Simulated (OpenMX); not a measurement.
Crystal: HfGe.

```xyz
2
Lattice="3.9335 0.0000 0.0000 -1.9668 3.4065 0.0000 0.0000 0.0000 3.5096" Properties=species:S:1:pos:R:3 pbc="T T T"
Hf    0.0000    0.0000    1.7548
Ge    0.0000    2.2710    1.7548
```

The cell was built by a generator and needn't be a form met in nature.

Base run:

```yaml
Program: OpenMX 3.8.5
Functional: LDA
Potentials_or_basis: OpenMX 2013 LDA set, Hf7.0-s3p2d2f1, Ge7.0-s3p2d2, grid cutoff 400 Ry
k_mesh: 7 × 7 × 7
Occupations: fermi-dirac, width 0.05 eV
Spin: no spin polarisation
```

Its results: pressure 32.3 GPa; largest force 0.006 eV/Å.

Task: The run is repeated on the same cell with these changes: functional from LDA to PBE; potentials or basis from OpenMX 2013 LDA set, Hf7.0-s3p2d2f1, Ge7.0-s3p2d2, grid cutoff 400 Ry to OpenMX 2013 PBE set, Hf7.0-s3p2d2f1, Ge7.0-s3p2d2, grid cutoff 400 Ry. What comes out?

Result: Pressure 39.2 GPa; largest force 0.012 eV/Å.

Caveats: the pressure on the cell as given is tens of GPa; the basis of atomic orbitals isn't converged, which shifts pressures, moduli and gaps.

Wall time of the runs with 2 atoms in the input: LDA band structure, 78 s; PBE band structure, 81 s. They ran on one thread of Arm Neoverse V1. Launch command: `openmx HfGe.dat -nt 1 > HfGe.std`. The times give a sense of scale, and aren't a controlled comparison. The hosts were shared with other jobs.
